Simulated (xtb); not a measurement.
# doublet [C2H11NOSi2]+: levels of theory compared

Wanted: a comparison of 3 runs (GFN2-xTB, GFN0-xTB, GFN1-xTB) of doublet [C2H11NOSi2]+. 

Program for the calculation: xtb 6.7.1.

17 further runs of the same task are left out: 17 set aside as unsound or not needed.

## (1) The structure to begin with

[C2H11NOSi2]+: 17 atoms, total charge +1, spin state doublet. As SMILES of the parent species, `C[SiH2]CN[SiH2]O`. The coordinates come from a GFN2-xTB relaxation. This is one conformer, not always the lowest. That shape belongs to the parent species and isn't relaxed for this state.

Bond lengths: C1–Si2 1.900 Å, Si2–C3 1.915 Å, C3–N4 1.451 Å, N4–Si5 1.718 Å, Si5–O6 1.628 Å, C1–H7 1.088 Å, C1–H8 1.086 Å, C1–H9 1.087 Å, Si2–H10 1.469 Å, Si2–H11 1.467 Å, C3–H12 1.090 Å, C3–H13 1.097 Å, N4–H14 1.011 Å, Si5–H15 1.462 Å, Si5–H16 1.465 Å, O6–H17 0.953 Å. Some angles: C1–Si2–C3 108.6°, Si2–C3–N4 114.6°, C3–N4–Si5 123.3°, N4–Si5–O6 108.0°, C1–Si2–H10 110.4°, C1–Si2–H11 110.0°, C3–Si2–H10 108.0°, C3–Si2–H11 109.6°, Si2–C1–H7 111.7°, Si2–C1–H8 111.1°.

## (2) Energy and forces at GFN2-xTB (run 1)

Contents of coord:

```
$coord
      2.751743593635     -3.720757355821     -1.240756378907  c
      2.514299506076     -0.286709247628     -2.263513952077  si
     -0.946355945951      0.748539415226     -2.036387769158  c
     -2.064658071982      0.454044495964      0.449830406706  n
     -1.877405110293      2.721394592074      2.766842505371  si
     -3.413828038659      1.695348895447      5.226585618229  o
      1.503655077365     -4.928651397420     -2.339783298467  h
      4.662766931685     -4.432390419832     -1.476764274611  h
      2.255463718786     -3.946749703065      0.740375798367  h
      3.321817273651     -0.005688075635     -4.903612526269  h
      4.070961401236      1.303911025992     -0.611798832848  h
     -1.117243879401      2.736342325719     -2.551564905253  h
     -2.094081107743     -0.315244112110     -3.396310277484  h
     -1.994265773840     -1.367802666265      1.018467894867  h
      0.586797756219      3.236590625430      3.906177283169  h
     -3.041495300324      4.972700913385      1.653283591913  h
     -5.118153133198      1.135120688540      5.058966910974  h
$end
```

On the command line:

```sh
$ xtb coord --json --chrg 1 --uhf 1 --grad > coord.out 2> xtb.err
```

What it wrote:

```text
* xtb version 6.7.1
[...]
          :  # basis functions                  47          :
[...]
          :  # electrons                        37          :
[...]
          :  Hamiltonian                  GFN2-xTB          :
[...]
          :  net charge                          1          :
          :  unpaired electrons                  1          :
[...]
   *** convergence criteria satisfied after 16 iterations ***
[...]
         ::                     SUMMARY                     ::
         :::::::::::::::::::::::::::::::::::::::::::::::::::::
         :: total energy             -19.939832795361 Eh    ::
         :: gradient norm              0.106412091451 Eh/a0 ::
         :: HOMO-LUMO gap              5.761305423297 eV    ::
         ::.................................................::
         :: SCC energy               -20.160767717229 Eh    ::
         :: -> isotropic ES            0.127357218969 Eh    ::
         :: -> anisotropic ES         -0.003186213093 Eh    ::
         :: -> anisotropic XC          0.004779000885 Eh    ::
         :: -> dispersion             -0.009819323857 Eh    ::
         :: repulsion energy           0.220934921868 Eh    ::
         :: add. restraining           0.000000000000 Eh    ::
         :: total charge               1.000000000000 e     ::
         :::::::::::::::::::::::::::::::::::::::::::::::::::::
[...]
        19        1.0003           -0.5601124             -15.2414 (HOMO)
        20                         -0.3483884              -9.4801 (LUMO)
[...]
     #   Z          covCN         q      C6AA      α(0)
     1   6 c        3.649    -0.222    25.305     7.226
     2  14 si       3.590     0.504    98.151    19.038
     3   6 c        3.660    -0.077    22.266     6.771
     4   7 n        2.596    -0.237    26.213     7.604
     5  14 si       3.463     0.545   101.110    19.553
     6   8 o        1.576    -0.439    21.671     6.282
     7   1 h        0.925     0.084     1.939     2.178
     8   1 h        0.925     0.088     1.903     2.157
     9   1 h        0.925     0.074     2.042     2.235
    10   1 h        0.917    -0.018     3.396     2.882
    11   1 h        0.917    -0.031     3.663     2.994
    12   1 h        0.924     0.075     2.034     2.230
    13   1 h        0.924     0.101     1.780     2.087
    14   1 h        0.861     0.203     1.092     1.637
[...]
molecular dipole:
                 x           y           z       tot (Debye)
 q only:       -0.175       0.421      -0.301
   full:       -0.537       0.188      -0.455       1.851
molecular quadrupole (traceless):
[...]
          | TOTAL ENERGY              -19.939832795361 Eh   |
          | GRADIENT NORM               0.106412091451 Eh/α |
          | HOMO-LUMO GAP               5.761305423297 eV   |
           -------------------------------------------------
[...]
```

Standard error:

```text
normal termination of xtb
```

Run time: 0.055 s. Hardware: 1 thread of Intel Xeon Platinum 8488C (Sapphire Rapids), shared host.

## (3) Energy and forces at GFN0-xTB (run 2)

Contents of detailed.inp:

```
$chrg 1
$spin 1
$end
```

Contents of coord:

```
$coord angs
     1.4561600    -1.9689400    -0.6565800  C
     1.3305100    -0.1517200    -1.1978000  Si
    -0.5007900     0.3961100    -1.0776100  C
    -1.0925700     0.2402700     0.2380400  N
    -0.9934800     1.4401000     1.4641500  Si
    -1.8065200     0.8971400     2.7657900  O
     0.7957000    -2.6081300    -1.2381600  H
     2.4674300    -2.3455200    -0.7814700  H
     1.1935400    -2.0885300     0.3917900  H
     1.7578300    -0.0030100    -2.5948800  H
     2.1542600     0.6900000    -0.3237500  H
    -0.5912200     1.4480100    -1.3502300  H
    -1.1081400    -0.1668200    -1.7972500  H
    -1.0553200    -0.7238100     0.5389500  H
     0.3105200     1.7127300     2.0670600  H
    -1.6094900     2.6314400     0.8748800  H
    -2.7084100     0.6006800     2.6770900  H
$end
```

On the command line:

```sh
$ xtb coord --gfn 0 --grad --input detailed.inp > run.log 2> xtb.err
```

What it wrote, cut to the lines that bear on the results:

```text
* xtb version 6.7.1
[...]
          :  # basis functions                  58          :
[...]
          :  # electrons                        37          :
[...]
 Zeroth order Hamiltonian       ...        0 min,  0.001 sec (  8.746%)
[...]
         ::                     SUMMARY                     ::
         :::::::::::::::::::::::::::::::::::::::::::::::::::::
         :: total energy             -18.487968961835 Eh    ::
         :: gradient norm              0.099128215736 Eh/a0 ::
         :: HOMO-LUMO gap              5.060179161163 eV    ::
         ::.................................................::
         :: H0 energy                -19.856873908761 Eh    ::
         :: repulsion energy           0.242593345418 Eh    ::
         :: electrostat energy         1.143694350245 Eh    ::
         :: -> Gsolv                   0.000000000000 Eh    ::
         ::    -> Gsasa                0.000000000000 Eh    ::
         ::    -> Gshift               0.000000000000 Eh    ::
         :: dispersion energy         -0.004622594615 Eh    ::
         :: short-range corr.         -0.012760154123 Eh    ::
         :: add. restraining           0.000000000000 Eh    ::
         :: total charge               1.000000000000 e     ::
         :::::::::::::::::::::::::::::::::::::::::::::::::::::
[...]
        19        1.0000           -0.4090502             -11.1308 (HOMO)
        20                         -0.2230920              -6.0706 (LUMO)
[...]
          | TOTAL ENERGY              -18.487968961835 Eh   |
          | GRADIENT NORM               0.099128215736 Eh/α |
          | HOMO-LUMO GAP               5.060179161163 eV   |
           -------------------------------------------------
[...]
```

Standard error:

```text
normal termination of xtb
```

Run time: 0.047 s. Hardware: 1 thread of Intel Xeon Platinum 8488C (Sapphire Rapids), shared host.

## (4) Energy and gradient at GFN1-xTB (run 3)

Contents of struc.xyz:

```xyz
17

C      1.45616    -1.96894    -0.65658
Si     1.33051    -0.15172    -1.19780
C     -0.50079     0.39611    -1.07761
N     -1.09257     0.24027     0.23804
Si    -0.99348     1.44010     1.46415
O     -1.80652     0.89714     2.76579
H      0.79570    -2.60813    -1.23816
H      2.46743    -2.34552    -0.78147
H      1.19354    -2.08853     0.39179
H      1.75783    -0.00301    -2.59488
H      2.15426     0.69000    -0.32375
H     -0.59122     1.44801    -1.35023
H     -1.10814    -0.16682    -1.79725
H     -1.05532    -0.72381     0.53895
H      0.31052     1.71273     2.06706
H     -1.60949     2.63144     0.87488
H     -2.70841     0.60068     2.67709
```

On the command line:

```sh
$ xtb --gfn1 --grad --json -c 1 -u 1 --parallel 1 -- struc.xyz | tee xtb.out
```

What it wrote, cut to the lines that bear on the results:

```text
* xtb version 6.7.1
[...]
[WARNING] Please study the warnings concerning your input carefully
-1- prog_main_parseArguments: The use of '--gfn1' is discouraged, please use '--gfn 1' next time
########################################################################
[...]
          :  # basis functions                  58          :
[...]
          :  # electrons                        37          :
[...]
          :  Hamiltonian                  GFN1-xTB          :
[...]
          :  net charge                          1          :
          :  unpaired electrons                  1          :
[...]
   *** convergence criteria satisfied after 12 iterations ***
[...]
         ::                     SUMMARY                     ::
         :::::::::::::::::::::::::::::::::::::::::::::::::::::
         :: total energy             -21.392359942746 Eh    ::
         :: gradient norm              0.097258523606 Eh/a0 ::
         :: HOMO-LUMO gap              6.145944240065 eV    ::
         ::.................................................::
         :: SCC energy               -21.606330257386 Eh    ::
         :: -> electrostatic           0.115863732606 Eh    ::
         :: repulsion energy           0.220810726691 Eh    ::
         :: dispersion energy         -0.006840412051 Eh    ::
         :: halogen bond corr.         0.000000000000 Eh    ::
         :: add. restraining           0.000000000000 Eh    ::
         :: total charge               1.000000000000 e     ::
         :::::::::::::::::::::::::::::::::::::::::::::::::::::
[...]
        19        1.0001           -0.5839017             -15.8888 (HOMO)
        20                         -0.3580424              -9.7428 (LUMO)
[...]
          | TOTAL ENERGY              -21.392359942746 Eh   |
          | GRADIENT NORM               0.097258523606 Eh/α |
          | HOMO-LUMO GAP               6.145944240065 eV   |
           -------------------------------------------------
[...]
```

Standard error:

```text
normal termination of xtb
```

Run time: 0.063 s. Hardware: 1 thread of Intel Xeon Platinum 8488C (Sapphire Rapids), shared host.

## (5) The series

```tsv
run	level	energy (Eh)	HOMO energy (eV)	LUMO energy (eV)	dispersion energy (kJ/mol)	wall time
1	GFN2-xTB	-19.939833	-15.24	-9.48	-25.78	0.055 s
2	GFN0-xTB	-18.487969	-11.13	-6.07	-12.14	0.047 s
3	GFN1-xTB	-21.392360	-15.89	-9.74	-17.96	0.063 s
```

## (6) What came out

| quantity | value |
| --- | --- |
| run 3: total energy | -21.39236 Eh |
| run 3: HOMO energy (partly filled) | -15.89 eV |
| run 3: LUMO energy | -9.74 eV |
| run 3: dispersion energy | -17.96 kJ/mol |
| run 3: largest force on an atom | 2.709 eV/Å |

Force-field and semi-empirical energies have zeros of their own, so their totals don't compare. All runs together took 0.17 s, the longest 0.063 s.
